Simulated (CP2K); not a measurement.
**BLYP-D3(BJ)/DZVP-MOLOPT-SR-GTH (core potential) run of C2H9NSi (SMILES CN(C)[SiH3])**

What is the energy change on altering one bond length of C2H9NSi at BLYP-D3(BJ)/DZVP-MOLOPT-SR-GTH (core potential)? 

The results are computed with CP2K 2026.2.

1 further run of the same task is left out (set aside as unsound or not needed).

### 1 The molecule

The species is C2H9NSi (13 atoms), meant as a singlet with charge 0. As SMILES, `CN(C)[SiH3]`. The shape is that of a PBE0-D4/def2-TZVP optimisation.

Bond lengths: C1–N2 1.442 Å, N2–C3 1.442 Å, N2–Si4 1.717 Å, C1–H5 1.101 Å, C1–H6 1.097 Å, C1–H7 1.092 Å, C3–H8 1.097 Å, C3–H9 1.101 Å, C3–H10 1.092 Å, Si4–H11 1.497 Å, Si4–H12 1.487 Å, Si4–H13 1.487 Å. Some angles: C1–N2–C3 113.7°, C1–N2–Si4 120.9°, C3–N2–Si4 120.9°, N2–C1–H5 112.8°, N2–C1–H6 110.4°, N2–C1–H7 110.5°, N2–C3–H8 110.4°, N2–C3–H9 112.8°, N2–C3–H10 110.5°, N2–Si4–H11 115.3°.

### 2 The energy at BLYP-D3(BJ)/DZVP-MOLOPT-SR-GTH (core potential)

File qs.inp:

```
&GLOBAL
   PROJECT_NAME qs
   RUN_TYPE ENERGY
   PRINT_LEVEL MEDIUM
&END

&FORCE_EVAL
   METHOD QUICKSTEP
   &DFT
      BASIS_SET_FILE_NAME BASIS_MOLOPT
      POTENTIAL_FILE_NAME GTH_POTENTIALS
      &QS
         METHOD GPW
         EPS_DEFAULT 1.0E-10
      &END
      &MGRID
         CUTOFF 400
         REL_CUTOFF 50
         NGRIDS 4
      &END
      &POISSON
         PERIODIC NONE
         POISSON_SOLVER MULTIPOLE
      &END
      &SCF
         SCF_GUESS ATOMIC
         EPS_SCF 1.0E-06
         MAX_SCF 150
         ADDED_MOS 3
         &DIAGONALIZATION
            ALGORITHM STANDARD
         &END
         &MIXING
            METHOD BROYDEN_MIXING
            ALPHA 0.3
            NBUFFER 8
         &END
      &END
      &XC
         &XC_FUNCTIONAL BLYP
         &END
         &VDW_POTENTIAL
            POTENTIAL_TYPE PAIR_POTENTIAL
            &PAIR_POTENTIAL
               TYPE DFTD3(BJ)
               PARAMETER_FILE_NAME dftd3.dat
               REFERENCE_FUNCTIONAL BLYP
               R_CUTOFF 15
            &END
         &END
      &END
      &PRINT
         &MOMENTS
            PERIODIC F
            REFERENCE COM
            MAX_MOMENT 1
         &END
         &MO ON
            ENERGIES T
            OCCUPATION_NUMBERS T
            NDIGITS 6
            &EACH
               QS_SCF 0
            &END
            ADD_LAST NUMERIC
         &END
         &HIRSHFELD OFF
         &END
      &END
   &END
   &SUBSYS
      &CELL
         ABC 10.7 11.3 9.8
         PERIODIC NONE
      &END
      &COORD
         C     -0.853400     1.051500    -0.567400
         N     -0.064300     0.101400     0.176900
         C      1.257300     0.576800     0.503700
         Si    -0.404400    -1.580400     0.101900
         H     -0.416100     1.292500    -1.548500
         H     -0.947500     1.991500    -0.009400
         H     -1.860700     0.663700    -0.735400
         H      1.197400     1.509100     1.079000
         H      1.870100     0.778300    -0.388400
         H      1.787100    -0.156700     1.115700
         H      0.068700    -2.275300    -1.137100
         H     -1.879700    -1.752300     0.167000
         H      0.265600    -2.234700     1.256700
      &END
      &TOPOLOGY
         &CENTER_COORDINATES
         &END
      &END
      &KIND C
         BASIS_SET DZVP-MOLOPT-SR-GTH-q4
         POTENTIAL GTH-BLYP-q4
      &END
      &KIND N
         BASIS_SET DZVP-MOLOPT-SR-GTH-q5
         POTENTIAL GTH-BLYP-q5
      &END
      &KIND Si
         BASIS_SET DZVP-MOLOPT-SR-GTH-q4
         POTENTIAL GTH-BLYP-q4
      &END
      &KIND H
         BASIS_SET DZVP-MOLOPT-SR-GTH-q1
         POTENTIAL GTH-BLYP-q1
      &END
   &END
&END
```

The run is started by

```sh
OMP_NUM_THREADS=1 cp2k.psmp qs.inp > qs.out
```

Log:

```text
CP2K| version string:                                       CP2K version 2026.2
[...]
 GLOBAL| Method name                                                        CP2K
[...]
 GLOBAL| Run type                                                         ENERGY
[...]
 DFT| Spin restricted Kohn-Sham (RKS) calculation                            RKS
 DFT| Multiplicity                                                             1
[...]
 DFT| Charge                                                                   0
[...]
 FUNCTIONAL| BECKE88:
 FUNCTIONAL| LYP:
[...]
 QS| Method:                                                                 GPW
[...]
 QS| Density cutoff [a.u.]:                                                200.0
[...]
 QS| Relative density cutoff [a.u.]:                                        25.0
[...]
                             - Atoms:                                         13
[...]
                             - Spherical basis functions:                     97
[...]
 Number of electrons:                                                         26
[...]
     1 NoMix/Diag. 0.30E+00    1.1     1.16286824       -29.2679080388 -2.93E+01
[...]
    17 Broy./Diag. 0.30E+00    1.5     0.00000087       -30.5021292227  8.25E-06
  *** SCF run converged in    17 steps ***
[...]
  Overlap energy of the core charge distribution:               0.00000156685428
  Self energy of the core charge distribution:                -74.58564056000239
  Core Hamiltonian energy:                                     22.77293477162115
  Hartree energy:                                              31.76562780465074
  Exchange-correlation energy:                                -10.43481258482360
  Dispersion energy:                                           -0.02024022098113
  Total energy:                                               -30.50212922268095
[...]
                     Mulliken Population Analysis
 #  Atom  Element  Kind  Atomic population                           Net charge
       1     C        1          4.209170                             -0.209170
       2     N        2          5.022222                             -0.022222
       3     C        1          4.209322                             -0.209322
       4     Si       3          4.038591                             -0.038591
       5     H        4          0.934191                              0.065809
       6     H        4          0.934957                              0.065043
       7     H        4          0.937365                              0.062635
       8     H        4          0.934927                              0.065073
       9     H        4          0.934309                              0.065691
      10     H        4          0.937488                              0.062512
      11     H        4          0.968020                              0.031980
      12     H        4          0.969679                              0.030321
[...]
 ENERGY| Total FORCE_EVAL ( QS ) energy [hartree]            -30.502129222680949
[...]
```

It took 26 s on 1 thread of Arm Neoverse V2, shared host; peak memory 1.6 GiB.

### 3 The distorted shape, same level

File calc.inp:

```
&FORCE_EVAL
    METHOD QUICKSTEP
    &DFT
        BASIS_SET_FILE_NAME BASIS_MOLOPT
        POTENTIAL_FILE_NAME GTH_POTENTIALS
        ! Quickstep
        &QS
            METHOD GPW
            EPS_DEFAULT 1.0E-10
        &END
        ! real-space grids
        &MGRID
            CUTOFF 400
            REL_CUTOFF 50
            NGRIDS 4
        &END
        &POISSON
            PERIODIC NONE
            POISSON_SOLVER MULTIPOLE
        &END
        &SCF
            SCF_GUESS ATOMIC
            EPS_SCF 1.0E-06
            MAX_SCF 30
            &OT
                MINIMIZER DIIS
                PRECONDITIONER FULL_ALL
            &END
            &OUTER_SCF
                EPS_SCF 1.0E-06
                MAX_SCF 5
            &END
        &END
        &XC
            &XC_FUNCTIONAL BLYP
            &END
            &VDW_POTENTIAL
                POTENTIAL_TYPE PAIR_POTENTIAL
                &PAIR_POTENTIAL
                    TYPE DFTD3(BJ)
                    PARAMETER_FILE_NAME dftd3.dat
                    REFERENCE_FUNCTIONAL BLYP
                    R_CUTOFF 15
                &END
            &END
        &END
        &PRINT
            &MOMENTS
                PERIODIC F
                REFERENCE COM
                MAX_MOMENT 1
            &END
            &MO_CUBES
                NLUMO 5
                NHOMO -1
                WRITE_CUBE F
            &END
            &HIRSHFELD OFF
            &END
        &END
    &END
    &SUBSYS
        &CELL
            ABC 11.1 11.3 9.8
            PERIODIC NONE
        &END
        &COORD
            C     -1.159777     0.950758    -0.121384
            N     -0.370677     0.000658     0.622916
            C      0.950923     0.476058     0.949716
            Si    -0.710777    -1.681142     0.547916
            H     -0.722477     1.191758    -1.102484
            H     -1.253877     1.890758     0.436616
            H     -2.167077     0.562958    -0.289384
            H      0.891023     1.408358     1.525016
            H      1.870100     0.778300    -0.388400
            H      1.480723    -0.257442     1.561716
            H     -0.237677    -2.376042    -0.691084
            H     -2.186077    -1.853042     0.613016
            H     -0.040777    -2.335442     1.702716
        &END
        &TOPOLOGY
            &CENTER_COORDINATES
            &END
        &END
        &KIND C
            BASIS_SET DZVP-MOLOPT-SR-GTH-q4
            POTENTIAL GTH-BLYP-q4
        &END
        &KIND N
            BASIS_SET DZVP-MOLOPT-SR-GTH-q5
            POTENTIAL GTH-BLYP-q5
        &END
        &KIND Si
            BASIS_SET DZVP-MOLOPT-SR-GTH-q4
            POTENTIAL GTH-BLYP-q4
        &END
        &KIND H
            BASIS_SET DZVP-MOLOPT-SR-GTH-q1
            POTENTIAL GTH-BLYP-q1
        &END
    &END
&END
&GLOBAL
    PROJECT_NAME calc
    RUN_TYPE ENERGY
    PRINT_LEVEL MEDIUM
&END
```

The run is started by

```sh
OMP_NUM_THREADS=1 cp2k.psmp -i calc.inp -o calc.out
```

Log, cut to the lines that bear on the results:

```text
CP2K| version string:                                       CP2K version 2026.2
[...]
 GLOBAL| Method name                                                        CP2K
[...]
 GLOBAL| Run type                                                         ENERGY
[...]
 DFT| Spin restricted Kohn-Sham (RKS) calculation                            RKS
 DFT| Multiplicity                                                             1
[...]
 DFT| Charge                                                                   0
[...]
 FUNCTIONAL| BECKE88:
 FUNCTIONAL| LYP:
[...]
 QS| Method:                                                                 GPW
[...]
 QS| Density cutoff [a.u.]:                                                200.0
[...]
 QS| Relative density cutoff [a.u.]:                                        25.0
[...]
                             - Atoms:                                         13
[...]
                             - Spherical basis functions:                     97
[...]
 Number of electrons:                                                         26
[...]
     1 OT DIIS     0.15E+00    1.1     0.18704323       -28.1101382691 -2.81E+01
[...]
    24 OT DIIS     0.15E+00    1.2     0.00000062       -30.4330374446 -3.91E-11
  *** SCF run converged in    24 steps ***
[...]
  Overlap energy of the core charge distribution:               0.00000133971638
  Self energy of the core charge distribution:                -74.58564056000239
  Core Hamiltonian energy:                                     22.51080519806644
  Hartree energy:                                              31.98951650675688
  Exchange-correlation energy:                                -10.32617019099587
  Dispersion energy:                                           -0.02154973815840
  Total energy:                                               -30.43303744461696
[...]
                     Mulliken Population Analysis
 #  Atom  Element  Kind  Atomic population                           Net charge
       1     C        1          4.201242                             -0.201242
       2     N        2          5.057809                             -0.057809
       3     C        1          4.239154                             -0.239154
[...]
 HOMO - LUMO gap [eV] :    5.124418
 ENERGY| Total FORCE_EVAL ( QS ) energy [hartree]            -30.433037444616957
[...]
```

It took 30 s on 1 thread of Arm Neoverse V2, shared host; peak memory 0.91 GiB.

### 4 Results

At BLYP-D3(BJ)/DZVP-MOLOPT-SR-GTH (core potential):

```
                                                         quantity          value
                                        first shape: total energy   -30.50213 Eh
                                       first shape: dipole moment         0.95 D
                                         first shape: HOMO energy       -4.85 eV
                                         first shape: LUMO energy        0.42 eV
                                       first shape: HOMO–LUMO gap        5.27 eV
                                   first shape: dispersion energy  -53.14 kJ/mol
                                    distorted shape: total energy   -30.43304 Eh
                                   distorted shape: dipole moment         0.64 D
                                     distorted shape: HOMO energy       -4.89 eV
                                     distorted shape: LUMO energy        0.24 eV
                                   distorted shape: HOMO–LUMO gap        5.12 eV
                               distorted shape: dispersion energy  -56.58 kJ/mol
energy change with the C3–H9 bond stretched from 1.101 to 1.651 Å       1.880 eV
```

What this shows: With the C3–H9 bond stretched from 1.101 to 1.651 Å the energy rises by 1.88 eV (43 kcal/mol). The first shape isn't relaxed at this level, so the change isn't measured from a minimum.
